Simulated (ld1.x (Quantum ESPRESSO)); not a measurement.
**Pseudopotential generation for ytterbium: PAW, PBE**

Task: generate the file, and judge it by its errors in other configurations, its logarithmic derivatives, its ghosts and its cutoff.

Program: ld1.x (Quantum ESPRESSO) 7.5. Reference atom: PBE, scalar-relativistic, spherical and spin-unpolarised. All values are calculated.

15 further runs of the same task are left out: 7 that didn't finish, 8 set aside as unsound or not needed.

### 1 Settings

The settings as typed:

* element: ytterbium (Yb, Z = 70)
* type: PAW
* frozen core: [Kr] 4d10
* valence charge: 24
* reference configuration: 4f14 5s2 5p6 5d0 6s2 6p0
* partial waves: 5s (bound): rcut 1.55, rcutus 1.85 bohr; 6s (bound): rcut 1.55, rcutus 1.85 bohr; 5p (bound): rcut 1.95, rcutus 2.45 bohr; 6p (bound, empty): rcut 1.95, rcutus 2.45 bohr; 5d (bound, empty): rcut 2.75, rcutus 3.35 bohr; 5d channel at 0.55 Ry: rcut 2.75, rcutus 3.35 bohr; 4f (bound): rcut 1.05, rcutus 1.30 bohr; 4f channel at 1.3 Ry: rcut 1.05, rcutus 1.30 bohr
* local potential: all-electron potential smoothed inside 1.80 bohr (lloc = -1)
* core correction: a·sin(br)/r model core inside 0.95 bohr
* augmentation charge: PSQ, inside the norm-conserving radii

The nodes and maxima of the atom's own shells, from an earlier all-electron run, set the scale for the radii.

All-electron outer shells of the reference configuration (PBE, scalar-relativistic, ld1.x):

```tsv
shell	level (eV)	outermost node (bohr)	outermost maximum (bohr)
4p	-338.25	0.26	0.48
4d	-177.93	0.24	0.49
5s	-54.92	0.58	1.07
5p	-27.42	0.62	1.24
6s	-3.92	1.47	3.28
4f	-3.01	–	0.49
6p	-1.11	1.81	4.66
5d	-0.67	0.70	2.12
```

### 2 Generation

Input file Yb.in:

```
 &input
   title='Yb', zed=70., rel=1, dft='PBE', iswitch=3,
   config='[Xe] 4f14 5d0 6s2 6p0',
   nld=4, rlderiv=3.65, eminld=-6.0, emaxld=5.0, deld=0.02
 /
 &inputp
   pseudotype=3, lpaw=.true., tm=.true., lloc=-1, rcloc=1.80,
   nlcc=.true., rcore=0.95,
   which_augfun='PSQ', rmatch_augfun_nc=.true.,
   file_pseudopw='Yb.UPF', file_wfcaegen='ae.wfc', file_wfcncgen='nc.wfc', file_beta='beta', file_chi='chi', file_wfcusgen='us.wfc'
 /
8
5S  1  0   2.00   0.00  1.55  1.85  0.0
6S  2  0   2.00   0.00  1.55  1.85  0.0
5P  2  1   6.00   0.00  1.95  2.45  0.0
6P  3  1   0.00   0.00  1.95  2.45  0.0
5D  3  2   0.00   0.00  2.75  3.35  0.0
5D  3  2   0.00   0.55  2.75  3.35  0.0
4F  4  3  14.00   0.00  1.05  1.30  0.0
4F  4  3   0.00   1.30  1.05  1.30  0.0
 &test
   configts(1)='4f14 5s2 5p6 5d0 6s2 6p0'
 /
```

Command:

```
$ ld1.x < Yb.in > Yb.out
```

Output in Yb.out (without the banner and most projector matrices):

```text
     Program LD1 v.7.5
     --------------------------- All-electron run ----------------------------

     Yb
     scalar relativistic calculation

     atomic number is 70.00
     dft =PBE   lsd =0 sic =0 latt =0  beta=0.20 tr2=1.0E-14
     Exchange-correlation= PBE
                           (   1   4   3   4   0   0   0)
     mesh =1269 r(mesh) =  99.63413 a.u. xmin = -7.00 dx = 0.01250
     1 Ry =  13.60569312 eV, c = 137.03599908

     n l     nl                  e(Ry)          e(Ha)          e(eV)
     1 0     1S 1( 2.00)     -4501.4844     -2250.7422    -61245.8154
     2 0     2S 1( 2.00)      -762.6556      -381.3278    -10376.4579
     2 1     2P 1( 6.00)      -672.0889      -336.0445     -9144.2359
     3 0     3S 1( 2.00)      -171.9014       -85.9507     -2338.8370
     3 1     3P 1( 6.00)      -144.6057       -72.3028     -1967.4603
     4 0     4S 1( 2.00)       -33.8182       -16.9091      -460.1197
     4 1     4P 1( 6.00)       -24.8609       -12.4305      -338.2503
     3 2     3D 1(10.00)      -111.3992       -55.6996     -1515.6638
     5 0     5S 1( 2.00)        -4.0368        -2.0184       -54.9231
     5 1     5P 1( 6.00)        -2.0154        -1.0077       -27.4211
     4 2     4D 1(10.00)       -13.0777        -6.5388      -177.9311
     4 3     4F 1(14.00)        -0.2214        -0.1107        -3.0118
     5 2     5D 1( 0.00)        -0.0489        -0.0245        -0.6658
     6 0     6S 1( 2.00)        -0.2880        -0.1440        -3.9184
     6 1     6P 1( 0.00)        -0.0813        -0.0406        -1.1057

     final scf error:  2.3E-15 reached in  38 iterations

     Etot =  -28119.618122 Ry,  -14059.809061 Ha, -382586.894903 eV

     Ekin =   30648.268580 Ry,   15324.134290 Ha,  416990.937056 eV
     Encl =  -69224.606105 Ry,  -34612.303052 Ha, -941848.747218 eV
     Eh   =   11042.278697 Ry,    5521.139348 Ha,  150237.855324 eV
     Exc  =    -585.559294 Ry,    -292.779647 Ha,   -7966.940066 eV

     normalization and overlap integrals

     s(1S/1S) =  1.000000  <r> =   0.0197  <r2> =    0.0005  r(max) =   0.0123
     s(2S/2S) =  1.000000  <r> =   0.0833  <r2> =    0.0082  r(max) =   0.0708
     s(2P/2P) =  1.000000  <r> =   0.0741  <r2> =    0.0067  r(max) =   0.0572
     s(3S/3S) =  1.000000  <r> =   0.2167  <r2> =    0.0537  r(max) =   0.1997
     s(3P/3P) =  1.000000  <r> =   0.2162  <r2> =    0.0542  r(max) =   0.1972
     s(4S/4S) =  1.000000  <r> =   0.4879  <r2> =    0.2688  r(max) =   0.4557
     s(4P/4P) =  1.000000  <r> =   0.5182  <r2> =    0.3057  r(max) =   0.4790
     s(3D/3D) =  1.000000  <r> =   0.1961  <r2> =    0.0451  r(max) =   0.1595
     s(5S/5S) =  1.000000  <r> =   1.2082  <r2> =    1.6466  r(max) =   1.0661
     s(5P/5P) =  1.000000  <r> =   1.4508  <r2> =    2.4071  r(max) =   1.2386
     s(4D/4D) =  1.000000  <r> =   0.5600  <r2> =    0.3644  r(max) =   0.4912
     s(4F/4F) =  1.000001  <r> =   0.7913  <r2> =    0.8865  r(max) =   0.4851
     s(5D/5D) =  1.000000  <r> =   3.9147  <r2> =   20.6167  r(max) =   2.1202
     s(6S/6S) =  1.000000  <r> =   3.9257  <r2> =   17.6385  r(max) =   3.2838
     s(6P/6P) =  1.000000  <r> =   5.8547  <r2> =   39.8916  r(max) =   4.6600

     ------------------------ End of All-electron run ------------------------

     --------------------- Generating PAW atomic setup --------------------

      Generating local potential from pseudized AE potential:
      Matching radius rcloc =   1.8000

      Local pseudo, rcloc= 1.780 Estimated cut-off energy=     7.92 Ry

      Computing core charge for nlcc:

       r > 0.95 : true rho core
       r < 0.95 : rho core = a sin(br)/r    a=  12.61  b=   2.90

      Integrated core pseudo-charge :   5.03
      Wfc-us  5S rcutus= 1.871  Estimated cut-off energy=    15.54 Ry
      Wfc-us  6S rcutus= 1.871  Estimated cut-off energy=    30.93 Ry
      Wfc-us  5P rcutus= 2.463  Estimated cut-off energy=    14.16 Ry
      Wfc-us  6P rcutus= 2.463  Estimated cut-off energy=    26.44 Ry
      Wfc-us  5D rcutus= 3.325  Estimated cut-off energy=    10.19 Ry
      Wfc-us  5D rcutus= 3.325  Estimated cut-off energy=    16.56 Ry
      Wfc-us  4F rcutus= 1.286  Estimated cut-off energy=    96.24 Ry
      Wfc-us  4F rcutus= 1.286  Estimated cut-off energy=   150.85 Ry

     Required augmentation: PSQ   radius:    3.350000

     Q pseudized with Bessel functions
     Expected ecutrho=     521.6234 due to l1=  3   l2=  3

     Estimated PAW energy =-1011.418051 Ryd

     The PAW screened D coefficients
     6.93381     2.74759     0.00000     0.00000     0.00000     0.00000
     0.00000     0.00000
     2.74759     0.98648     0.00000     0.00000     0.00000     0.00000
     0.00000     0.00000
     0.00000     0.00000    -0.26133     0.62609     0.00000     0.00000
     0.00000     0.00000
     0.00000     0.00000     0.62609     0.28051     0.00000     0.00000
     0.00000     0.00000
     0.00000     0.00000     0.00000     0.00000    -0.04232     0.01988
     0.00000     0.00000
     0.00000     0.00000     0.00000     0.00000     0.01988     0.03513
     0.00000     0.00000
     0.00000     0.00000     0.00000     0.00000     0.00000     0.00000
    -3.35771    -2.21016
     0.00000     0.00000     0.00000     0.00000     0.00000     0.00000
    -2.21016    -2.20379

     The PAW descreened D coefficients (US)
    -0.40524    -1.47028     0.00000     0.00000     0.00000     0.00000
     0.00000     0.00000
    -1.47028    -0.51157     0.00000     0.00000     0.00000     0.00000
     0.00000     0.00000
     0.00000     0.00000     1.87825     0.04267     0.00000     0.00000
     0.00000     0.00000
     0.00000     0.00000     0.04267   -30.37796     0.00000     0.00000
     0.00000     0.00000
     0.00000     0.00000     0.00000     0.00000     0.44308     1.19812
     0.00000     0.00000
     0.00000     0.00000     0.00000     0.00000     1.19812     1.07733
     0.00000     0.00000
     0.00000     0.00000     0.00000     0.00000     0.00000     0.00000
     5.31886     3.04410
     0.00000     0.00000     0.00000     0.00000     0.00000     0.00000
     3.04410     0.66375

     ------------------- End of pseudopotential generation -------------------

     [... the all-electron block is printed once more ...]


     Computing logarithmic derivative in   3.65200
     Computing logarithmic derivative in   3.65200
     Computing the partial wave expansion
     R is outside the sphere for l=    0 j= 0.00
     R is outside the sphere for l=    0 j= 0.00
     R is outside the sphere for l=    1 j= 0.00
     R is outside the sphere for l=    1 j= 0.00
     R is outside the sphere for l=    2 j= 0.00
     R is outside the sphere for l=    2 j= 0.00
     R is outside the sphere for l=    3 j= 0.00
     R is outside the sphere for l=    3 j= 0.00

     ---------------------- Testing the pseudopotential ----------------------

     Yb
     scalar relativistic calculation

     atomic number is 70.00   valence charge is 24.00
     dft = SLA  PW   PBX  PBC   lsd =0 sic =0 latt =0  beta=0.20 tr2=1.0E-14
     mesh =1269 r(mesh) =  99.63413 xmin = -7.00 dx = 0.01250

     n l     nl             e AE (Ry)        e PS (Ry)    De AE-PS (Ry)
     4 3     4F   1(14.00)       -0.22136       -0.22170        0.00034
     1 0     5S   1( 2.00)       -4.03678       -4.03706        0.00029
     2 1     5P   1( 6.00)       -2.01541       -2.01567        0.00026
     3 2     5D   1( 0.00)       -0.04894       -0.04906        0.00012
     2 0     6S   1( 2.00)       -0.28800       -0.28810        0.00010
     3 1     6P   1( 0.00)       -0.08127       -0.08136        0.00009

     eps = 1.9E-15  iter = 13

     Etot =  -28119.618122 Ry,  -14059.809061 Ha, -382586.894903 eV
     Etotps = -1011.418092 Ry,    -505.709046 Ha,  -13761.044173 eV

     Ekin =     892.304218 Ry,     446.152109 Ha,   12140.417365 eV
     Encl =   -1797.789681 Ry,    -898.894841 Ha,  -24460.174702 eV
     Ehrt =     479.626155 Ry,     239.813077 Ha,    6525.646278 eV
     Ecxc =    -585.558783 Ry,    -292.779392 Ha,   -7966.933113 eV
     (Ecc =      -8.874936 Ry,      -4.437468 Ha,    -120.749657 eV)

     ---------------------- End of pseudopotential test ----------------------
```

Run time: 2.4 s. Hardware: 1 thread of Neoverse-V1, shared host. (Generation and the later configuration tests together.)

All-electron and pseudo partial waves u(r) = r·R(r), from the program's wave files:

```csv
r (bohr),6s AE,6s PS,4f AE,4f PS
0.168,-0.1015,-0.1862,0.3909,0.0049
0.335,0.1305,-0.3377,1.0039,0.0648
0.503,0.0729,-0.4314,1.1475,0.2412
0.670,-0.1176,-0.4556,1.0393,0.4881
0.838,-0.2313,-0.4156,0.8731,0.6674
1.005,-0.2415,-0.3281,0.7179,0.6839
1.172,-0.1807,-0.2138,0.5878,0.5876
1.340,-0.0824,-0.0906,0.4819,0.4819
1.508,0.0285,0.0283,0.3972,0.3972
1.675,0.1365,0.1369,0.3299,0.3299
1.842,0.2342,0.2342,0.2759,0.2759
2.010,0.3188,0.3188,0.2321,0.2321
2.178,0.3887,0.3887,0.1967,0.1967
2.345,0.4443,0.4443,0.1679,0.1679
2.512,0.4871,0.4871,0.1443,0.1443
2.680,0.5189,0.5189,0.1246,0.1246
2.848,0.5409,0.5409,0.1083,0.1083
3.015,0.5546,0.5546,0.0947,0.0947
3.182,0.5612,0.5612,0.0832,0.0832
3.350,0.5618,0.5618,0.0733,0.0733
3.518,0.5572,0.5572,0.0649,0.0649
3.685,0.5483,0.5483,0.0577,0.0577
3.852,0.5359,0.5359,0.0514,0.0514
4.020,0.5204,0.5204,0.0459,0.0459
4.188,0.5027,0.5027,0.0410,0.0410
4.355,0.4834,0.4834,0.0368,0.0368
```

### 3 Transferability test

Input file Yb.test.in:

```
 &input
   title='Yb', zed=70., rel=1, dft='PBE', iswitch=2,
   config='[Xe] 4f14 5d0 6s2 6p0'
 /
 &test
   file_pseudo='Yb.UPF', nconf=8,
   configts(1)='4f14 5s2 5p6 5d0 6s2 6p0',
   configts(2)='4f14 5s2 5p6 5d0 6s1 6p0',
   configts(3)='4f14 5s2 5p6 5d0 6s0 6p0',
   configts(4)='4f13 5s2 5p6 5d0 6s0 6p0',
   configts(5)='4f14 5s2 5p6 5d0 6s0 6p2',
   configts(6)='4f14 5s2 5p6 5d0 6s1 6p1',
   configts(7)='4f14 5s2 5p6 5d0.5 6s1.5 6p0',
   configts(8)='4f14 5s2 5p5 5d0 6s2 6p0'
 /
```

Command:

```
$ ld1.x < Yb.test.in > Yb.test.out
```

Yb.test.out, the pseudopotential blocks:

```text
     ---------------------- Testing the pseudopotential ----------------------

     Yb
     scalar relativistic calculation

     atomic number is 70.00   valence charge is 24.00
     dft =SLA  PW   PBX  PBC   lsd =0 sic =0 latt =0  beta=0.20 tr2=1.0E-14
     mesh =1269 r(mesh) =  99.63413 xmin = -7.00 dx = 0.01250

     n l     nl             e AE (Ry)        e PS (Ry)    De AE-PS (Ry)
     4 3     4F   1(14.00)       -0.22136       -0.22170        0.00034
     1 0     5S   1( 2.00)       -4.03678       -4.03706        0.00029
     2 1     5P   1( 6.00)       -2.01541       -2.01567        0.00026
     3 2     5D   1( 0.00)       -0.04894       -0.04906        0.00012
     2 0     6S   1( 2.00)       -0.28800       -0.28810        0.00010
     3 1     6P   1( 0.00)       -0.08127       -0.08136        0.00009

     eps = 1.4E-15  iter = 13

     Etot =  -28119.618122 Ry,  -14059.809061 Ha, -382586.894904 eV
     Etotps = -1011.418092 Ry,    -505.709046 Ha,  -13761.044176 eV

     Ekin =     892.304218 Ry,     446.152109 Ha,   12140.417361 eV
     Encl =   -1797.789681 Ry,    -898.894841 Ha,  -24460.174703 eV
     Ehrt =     479.626155 Ry,     239.813077 Ha,    6525.646279 eV
     Ecxc =    -585.558783 Ry,    -292.779392 Ha,   -7966.933113 eV
     (Ecc =      -8.874936 Ry,      -4.437468 Ha,    -120.749657 eV)

     ---------------------- End of pseudopotential test ----------------------

     ---------------------- Testing the pseudopotential ----------------------

     Yb
     [...]
     n l     nl             e AE (Ry)        e PS (Ry)    De AE-PS (Ry)
     4 3     4F   1(14.00)       -0.71593       -0.71607        0.00014
     1 0     5S   1( 2.00)       -4.53711       -4.53755        0.00044
     2 1     5P   1( 6.00)       -2.51482       -2.51519        0.00038
     3 2     5D   1( 0.00)       -0.47471       -0.47473        0.00002
     2 0     6S   1( 1.00)       -0.68165       -0.68171        0.00005
     3 1     6P   1( 0.00)       -0.40642       -0.40604       -0.00038

     eps = 5.3E-15  iter = 11

     Etot =  -28119.138079 Ry,  -14059.569039 Ha, -382580.363581 eV
     Etotps = -1010.937766 Ry,    -505.468883 Ha,  -13754.509010 eV
     dEtot_ae =       0.480043 Ry
     dEtot_ps =       0.480326 Ry,   Delta E=      -0.000282 Ry

     [...]
     ---------------------- End of pseudopotential test ----------------------

     ---------------------- Testing the pseudopotential ----------------------

     Yb
     [...]
     n l     nl             e AE (Ry)        e PS (Ry)    De AE-PS (Ry)
     4 3     4F   1(14.00)       -1.29606       -1.29514       -0.00092
     1 0     5S   1( 2.00)       -5.12455       -5.12491        0.00035
     2 1     5P   1( 6.00)       -3.09810       -3.09847        0.00037
     3 2     5D   1( 0.00)       -0.98342       -0.98342       -0.00000
     2 0     6S   1( 0.00)       -1.12126       -1.12141        0.00015
     3 1     6P   1( 0.00)       -0.76823       -0.76661       -0.00162

     eps = 1.9E-15  iter = 14

     Etot =  -28118.238053 Ry,  -14059.119027 Ha, -382568.118113 eV
     Etotps = -1010.037264 Ry,    -505.018632 Ha,  -13742.257062 eV
     dEtot_ae =       1.380069 Ry
     dEtot_ps =       1.380827 Ry,   Delta E=      -0.000759 Ry

     [...]
     ---------------------- End of pseudopotential test ----------------------
```

5 tests gave no usable energy difference (4f13 5s2 5p6 5d0 6s0 6p0; 4f14 5s2 5p6 5d0 6s0 6p2; 4f14 5s2 5p6 5d0 6s1 6p1; 4f14 5s2 5p6 5d0.5 6s1.5 6p0; others); the test run stopped with "negative rho".

The tests as a table, with energies relative to 4f14 5s2 5p6 5d0 6s2 6p0.

```tsv
valence configuration	charge	ΔE all-electron (eV)	error AE − PS (meV)
4f14 5s2 5p6 5d0 6s1 6p0	+1	6.531	-3.8
4f14 5s2 5p6 5d0 6s0 6p0	+2	18.777	-10
```

### 4 Does it scatter like the atom?

Taken from the files of the generation run. The phase is arctan(r·u′/u) with u = r·R, unwrapped, with energies in Ry. A pole is an energy at which the radial function vanishes at the test radius. The pseudo phase is shifted by a multiple of π to meet the all-electron one at the reference energy. Levels narrower than the energy grid can be missing from the poles. Left out: p, where the overlap operator is not positive , so their phases aren't trusted. The last column is the largest difference on the grid between −1 and +1 Ry.

```tsv
channel	radius (bohr)	reference (Ry)	poles AE	poles PS	window around the reference with phases within 0.05 rad (Ry)	largest difference near zero (rad)
s	3.65	-0.29	-4.03, 0.69	-4.03, 0.69	-4.0 to 2.6	0.001
d	3.65	-0.05	0.32, 3.32	-0.47, 0.32, 4.10	-0.4 to 1.3	3.133
f	3.65	-0.22	-0.21, 2.35	-0.21, 2.35	the whole range	0.000
```

Phases (rad) along the scan:

```csv
E (Ry),d AE,d PS,s AE,s PS
-6.00,1.459,4.600,1.453,1.453
-5.48,1.454,4.595,1.447,1.447
-4.96,1.447,4.589,1.440,1.440
-4.44,1.440,4.582,1.431,1.431
-3.92,1.432,4.573,-1.716,-1.716
-3.40,1.421,4.562,-1.733,-1.733
-2.88,1.408,4.549,-1.750,-1.750
-2.36,1.391,4.531,-1.776,-1.776
-1.84,1.366,4.506,-1.815,-1.815
-1.32,1.326,4.465,-1.889,-1.889
-0.80,1.245,4.378,-2.097,-2.097
-0.28,0.876,0.886,-3.543,-3.543
0.24,-1.497,-1.497,-4.550,-4.550
0.76,-1.807,-1.807,-4.730,-4.729
1.28,-2.284,-2.234,-4.832,-4.832
1.80,-4.087,-3.892,-4.958,-4.956
2.32,-4.525,-4.447,-5.311,-5.297
2.84,-4.648,-4.589,-7.011,-6.967
3.36,-4.716,-4.656,-7.593,-7.582
3.88,-4.773,-4.698,-7.730,-7.724
4.40,-4.839,-4.730,-7.795,-7.790
4.92,-4.962,-4.758,-7.837,-7.832
```

### 5 Plane-wave convergence, by spherical Bessel functions

This step uses the generator's waves and projectors in a separate script. Basis: spherical Bessel functions vanishing at 20 bohr, q² up to the cutoff; potential fixed at the reference.

No cutoffs are read. The overlap operator is not positive in p (lowest eigenvalue -0.361), so the test is not defined there. Ghost test: ghost state, bound below the all-electron valence or empty levels of the same l: d at -6.4 eV (p not tested).

### 6 Results

```
                                                quantity                                                     value
                                                 cutoffs                                            not determined
                                            bound ghosts                                             d at -6.36 eV
                            largest test error (AE − PS)  -10 meV, for 4f14 5s2 5p6 5d0 6s0 6p0 (5 tests unsolved)
largest phase difference near zero energy, channels read                                                 3.133 rad
         lowest eigenvalue of the overlap (Bessel basis)                                                -0.361 (p)
               density cutoff estimated by the generator                                                    522 Ry
```

In words: It has a bound ghost (d), a state that the atom doesn't have, and that rules the file out. The overlap operator is not positive definite in p, so a plane-wave run would break down once the basis is large enough. By total energies transferability is good where solved: the largest error is 10 meV on 18.8 eV, for 4f14 5s2 5p6 5d0 6s0 6p0. Atomic tests can pass in spite of a ghost, since they solve only for the levels asked. The test run broke off, so later configurations gave nothing; the verdict rests on few tests. No cutoffs are read. Of the channels read, d scatters worst near zero energy, by up to 3.13 rad. A step near π is an extra or missing state, not a misfit of shape. The pseudo curves have a pole with no partner nearby in the atom's: d at -0.47 Ry.
